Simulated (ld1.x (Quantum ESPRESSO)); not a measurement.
# A PAW potential for Gd, from input to tests

Do these settings give a usable potential? It is generated, then checked for transferability, scattering, ghosts and hardness.

Method: ld1.x (Quantum ESPRESSO) 7.5, PBEsol, scalar-relativistic.

### 1 Settings

Typed settings, in words:

```
element                 : gadolinium (Gd, Z = 64)
type                    : PAW
frozen core             : [Kr] 4d10
valence charge          : 18
reference configuration : 4f7 5s2 5p6 5d1 6s2 6p0
partial waves           : 5s (bound): rcut 1.75, rcutus 2.30 bohr; 6s (bound): rcut 1.75, rcutus 2.30 bohr; 5p (bound): rcut 2.05, rcutus 2.25 bohr; 6p (bound, empty): rcut 2.05, rcutus 2.25 bohr; 5d (bound): rcut 2.25, rcutus 2.75 bohr; 5d channel at 0.55 Ry: rcut 2.25, rcutus 2.75 bohr; 4f (bound): rcut 1.05, rcutus 1.35 bohr; 4f channel at 1.1 Ry: rcut 1.05, rcutus 1.35 bohr
local potential         : all-electron potential smoothed inside 1.05 bohr (lloc = -1)
core correction         : Bessel-smoothed model core inside 1.25 bohr
augmentation charge     : GAUSS, radius 1.00 bohr
```

The nodes and maxima of the atom's own shells, from an earlier all-electron run, set the scale for the radii.

All-electron outer shells of the reference configuration (PBEsol, scalar-relativistic, ld1.x):

```csv
shell,level (eV),outermost node (bohr),outermost maximum (bohr)
4p,-276.08,0.29,0.54
4d,-147.59,0.27,0.56
5s,-49.77,0.65,1.20
5p,-27.28,0.70,1.35
4f,-8.73,–,0.56
6s,-4.15,1.60,3.37
5d,-2.56,0.79,1.97
6p,-1.31,1.92,4.55
```

### 2 The generation run

Gd.in

```
 &input
   title='Gd', zed=64., rel=1, dft='PBESOL', iswitch=3,
   config='[Xe] 4f7 5d1 6s2 6p0',
   nld=4, rlderiv=3.00, eminld=-6.0, emaxld=5.0, deld=0.02
 /
 &inputp
   pseudotype=3, lpaw=.true., tm=.true., lloc=-1, rcloc=1.05,
   nlcc=.true., new_core_ps=.true., rcore=1.25,
   which_augfun='GAUSS', rmatch_augfun=1.00,
   file_pseudopw='Gd.UPF', file_wfcaegen='ae.wfc', file_wfcncgen='nc.wfc', file_beta='beta', file_chi='chi', file_wfcusgen='us.wfc'
 /
8
5S  1  0   2.00   0.00  1.75  2.30  0.0
6S  2  0   2.00   0.00  1.75  2.30  0.0
5P  2  1   6.00   0.00  2.05  2.25  0.0
6P  3  1   0.00   0.00  2.05  2.25  0.0
5D  3  2   1.00   0.00  2.25  2.75  0.0
5D  3  2   0.00   0.55  2.25  2.75  0.0
4F  4  3   7.00   0.00  1.05  1.35  0.0
4F  4  3   0.00   1.10  1.05  1.35  0.0
 &test
   configts(1)='4f7 5s2 5p6 5d1 6s2 6p0'
 /
```

Run with:

```bash
ld1.x < Gd.in > Gd.out
```

The output, Gd.out (without the banner and most projector matrices):

```text
     Program LD1 v.7.5
     --------------------------- All-electron run ----------------------------

     Gd
     scalar relativistic calculation

     atomic number is 64.00
     dft =PBESOL   lsd =0 sic =0 latt =0  beta=0.20 tr2=1.0E-14
     Exchange-correlation= PBESOL
                           (   1   4  10   8   0   0   0)
     mesh =1263 r(mesh) = 101.10069 a.u. xmin = -7.00 dx = 0.01250
     1 Ry =  13.60569312 eV, c = 137.03599908

     n l     nl                  e(Ry)          e(Ha)          e(eV)
     1 0     1S 1( 2.00)     -3681.1082     -1840.5541    -50084.0283
     2 0     2S 1( 2.00)      -607.8238      -303.9119     -8269.8645
     2 1     2P 1( 6.00)      -540.9448      -270.4724     -7359.9289
     3 0     3S 1( 2.00)      -134.7338       -67.3669     -1833.1461
     3 1     3P 1( 6.00)      -114.0191       -57.0095     -1551.3088
     4 0     4S 1( 2.00)       -27.1206       -13.5603      -368.9943
     4 1     4P 1( 6.00)       -20.2917       -10.1458      -276.0820
     3 2     3D 1(10.00)       -86.6671       -43.3336     -1179.1664
     5 0     5S 1( 2.00)        -3.6577        -1.8288       -49.7655
     5 1     5P 1( 6.00)        -2.0047        -1.0023       -27.2750
     4 2     4D 1(10.00)       -10.8480        -5.4240      -147.5952
     4 3     4F 1( 7.00)        -0.6418        -0.3209        -8.7323
     5 2     5D 1( 1.00)        -0.1878        -0.0939        -2.5545
     6 0     6S 1( 2.00)        -0.3049        -0.1525        -4.1484
     6 1     6P 1( 0.00)        -0.0966        -0.0483        -1.3144

     final scf error:  9.5E-15 reached in  33 iterations

     Etot =  -22534.555288 Ry,  -11267.277644 Ha, -306598.243908 eV

     Ekin =   24197.859601 Ry,   12098.929801 Ha,  329228.651965 eV
     Encl =  -54979.479472 Ry,  -27489.739736 Ha, -748033.925756 eV
     Eh   =    8736.374038 Ry,    4368.187019 Ha,  118864.424166 eV
     Exc  =    -489.309455 Ry,    -244.654727 Ha,   -6657.394283 eV

     normalization and overlap integrals

     s(1S/1S) =  1.000000  <r> =   0.0219  <r2> =    0.0007  r(max) =   0.0140
     s(2S/2S) =  1.000000  <r> =   0.0933  <r2> =    0.0103  r(max) =   0.0794
     s(2P/2P) =  1.000000  <r> =   0.0824  <r2> =    0.0083  r(max) =   0.0642
     s(3S/3S) =  1.000000  <r> =   0.2445  <r2> =    0.0683  r(max) =   0.2239
     s(3P/3P) =  1.000000  <r> =   0.2431  <r2> =    0.0685  r(max) =   0.2212
     s(4S/4S) =  1.000000  <r> =   0.5529  <r2> =    0.3451  r(max) =   0.5174
     s(4P/4P) =  1.000000  <r> =   0.5853  <r2> =    0.3896  r(max) =   0.5372
     s(3D/3D) =  1.000000  <r> =   0.2212  <r2> =    0.0575  r(max) =   0.1811
     s(5S/5S) =  1.000000  <r> =   1.3320  <r2> =    1.9961  r(max) =   1.1956
     s(5P/5P) =  1.000000  <r> =   1.5610  <r2> =    2.7705  r(max) =   1.3547
     s(4D/4D) =  1.000000  <r> =   0.6361  <r2> =    0.4694  r(max) =   0.5577
     s(4F/4F) =  1.000000  <r> =   0.8660  <r2> =    0.9897  r(max) =   0.5647
     s(5D/5D) =  1.000000  <r> =   2.8391  <r2> =    9.9858  r(max) =   1.9711
     s(6S/6S) =  1.000000  <r> =   3.9712  <r2> =   17.9125  r(max) =   3.3741
     s(6P/6P) =  1.000000  <r> =   5.5753  <r2> =   35.9320  r(max) =   4.5545

     ------------------------ End of All-electron run ------------------------

     --------------------- Generating PAW atomic setup --------------------

      Generating local potential from pseudized AE potential:
      Matching radius rcloc =   1.0500

      Local pseudo, rcloc= 1.042 Estimated cut-off energy=    22.77 Ry

      Computing core charge for nlcc:

       r > 1.26 : true rho core
      Core charge pseudized with two Bessel functions
      Integrated core pseudo-charge :   8.33
      Wfc-us  5S rcutus= 2.319  Estimated cut-off energy=    10.49 Ry
      Wfc-us  6S rcutus= 2.319  Estimated cut-off energy=    21.30 Ry
      Wfc-us  5P rcutus= 2.262  Estimated cut-off energy=    16.45 Ry
      Wfc-us  6P rcutus= 2.262  Estimated cut-off energy=    29.38 Ry
      Wfc-us  5D rcutus= 2.762  Estimated cut-off energy=    14.94 Ry
      Wfc-us  5D rcutus= 2.762  Estimated cut-off energy=    19.59 Ry
      Wfc-us  4F rcutus= 1.338  Estimated cut-off energy=    88.89 Ry
      Wfc-us  4F rcutus= 1.338  Estimated cut-off energy=   138.68 Ry

     Required augmentation: GAUSS   radius:    1.000000
     Message from routine us2paw:
     GAUSS augmentation functions are ususally harder than BESSEL; use BESSEL instead unless you have discontinuity in local potential

     Estimated PAW energy = -675.281300 Ryd

     The PAW screened D coefficients
    14.67478    10.27962     0.00000     0.00000     0.00000     0.00000
     0.00000     0.00000
    10.27962     6.70182     0.00000     0.00000     0.00000     0.00000
     0.00000     0.00000
     0.00000     0.00000     3.28064     1.56107     0.00000     0.00000
     0.00000     0.00000
     0.00000     0.00000     1.56107     0.63517     0.00000     0.00000
     0.00000     0.00000
     0.00000     0.00000     0.00000     0.00000     0.18844     0.20055
     0.00000     0.00000
     0.00000     0.00000     0.00000     0.00000     0.20055     0.20585
     0.00000     0.00000
     0.00000     0.00000     0.00000     0.00000     0.00000     0.00000
    -1.93596    -1.01154
     0.00000     0.00000     0.00000     0.00000     0.00000     0.00000
    -1.01154    -1.01424

     The PAW descreened D coefficients (US)
    -1.66592    -6.35075     0.00000     0.00000     0.00000     0.00000
     0.00000     0.00000
    -6.35075    -4.68531     0.00000     0.00000     0.00000     0.00000
     0.00000     0.00000
     0.00000     0.00000     0.84502    -2.26161     0.00000     0.00000
     0.00000     0.00000
     0.00000     0.00000    -2.26161    -1.37278     0.00000     0.00000
     0.00000     0.00000
     0.00000     0.00000     0.00000     0.00000     3.26618     2.76950
     0.00000     0.00000
     0.00000     0.00000     0.00000     0.00000     2.76950     2.33424
     0.00000     0.00000
     0.00000     0.00000     0.00000     0.00000     0.00000     0.00000
    20.14302    10.47624
     0.00000     0.00000     0.00000     0.00000     0.00000     0.00000
    10.47624     4.66792

     ------------------- End of pseudopotential generation -------------------

     [... the all-electron block is printed once more ...]


     Computing logarithmic derivative in   2.99632
     Computing logarithmic derivative in   2.99632
     Computing the partial wave expansion
     R is outside the sphere for l=    0 j= 0.00
     R is outside the sphere for l=    0 j= 0.00
     R is outside the sphere for l=    1 j= 0.00
     R is outside the sphere for l=    1 j= 0.00
     R is outside the sphere for l=    2 j= 0.00
     R is outside the sphere for l=    2 j= 0.00
     R is outside the sphere for l=    3 j= 0.00
     R is outside the sphere for l=    3 j= 0.00

     ---------------------- Testing the pseudopotential ----------------------

     Gd
     scalar relativistic calculation

     atomic number is 64.00   valence charge is 18.00
     dft = SLA  PW   PSX  PSC   lsd =0 sic =0 latt =0  beta=0.20 tr2=1.0E-14
     mesh =1263 r(mesh) = 101.10069 xmin = -7.00 dx = 0.01250

     n l     nl             e AE (Ry)        e PS (Ry)    De AE-PS (Ry)
     4 3     4F   1( 7.00)       -0.64181       -0.64181        0.00000
     1 0     5S   1( 2.00)       -3.65769       -3.65769       -0.00001
     2 1     5P   1( 6.00)       -2.00468       -2.00467       -0.00001
     3 2     5D   1( 1.00)       -0.18776       -0.18775       -0.00001
     2 0     6S   1( 2.00)       -0.30490       -0.30490       -0.00000
     3 1     6P   1( 0.00)       -0.09660       -0.09660       -0.00000

     eps = 8.5E-15  iter = 13

     Etot =  -22534.555288 Ry,  -11267.277644 Ha, -306598.243908 eV
     Etotps =  -675.281301 Ry,    -337.640651 Ha,   -9187.670154 eV

     Ekin =     423.347233 Ry,     211.673617 Ha,    5759.932538 eV
     Encl =    -812.847047 Ry,    -406.423523 Ha,  -11059.347477 eV
     Ehrt =     203.527902 Ry,     101.763951 Ha,    2769.138177 eV
     Ecxc =    -489.309389 Ry,    -244.654695 Ha,   -6657.393391 eV
     (Ecc =     -16.798506 Ry,      -8.399253 Ha,    -228.555315 eV)

     ---------------------- End of pseudopotential test ----------------------
```

Run time: 4.9 s. Hardware: 1 thread of Intel Xeon 6975P-C, shared host. This counts the later configuration tests of the new file too.

All-electron and pseudo partial waves u(r) = r·R(r), from the program's wave files:

```
r (bohr)    5d AE   5d PS
   0.138   0.1702  0.0009
   0.275  -0.0349  0.0068
   0.413  -0.2384  0.0223
   0.550  -0.2416  0.0501
   0.688  -0.1197  0.0919
   0.825   0.0411  0.1465
   0.963   0.1973  0.2122
   1.100   0.3286  0.2842
   1.238   0.4323  0.3586
   1.375   0.5082  0.4292
   1.513   0.5613  0.4923
   1.650   0.5949  0.5432
   1.788   0.6135  0.5805
   1.925   0.6205  0.6030
   2.062   0.6188  0.6120
   2.200   0.6108  0.6096
   2.338   0.5981  0.5989
   2.475   0.5825  0.5832
   2.613   0.5647  0.5649
   2.750   0.5458  0.5458
   2.888   0.5261  0.5261
   3.025   0.5062  0.5062
   3.162   0.4862  0.4862
   3.300   0.4661  0.4661
   3.438   0.4463  0.4463
   3.575   0.4269  0.4269
```

(Continued in part 2 of 2.)
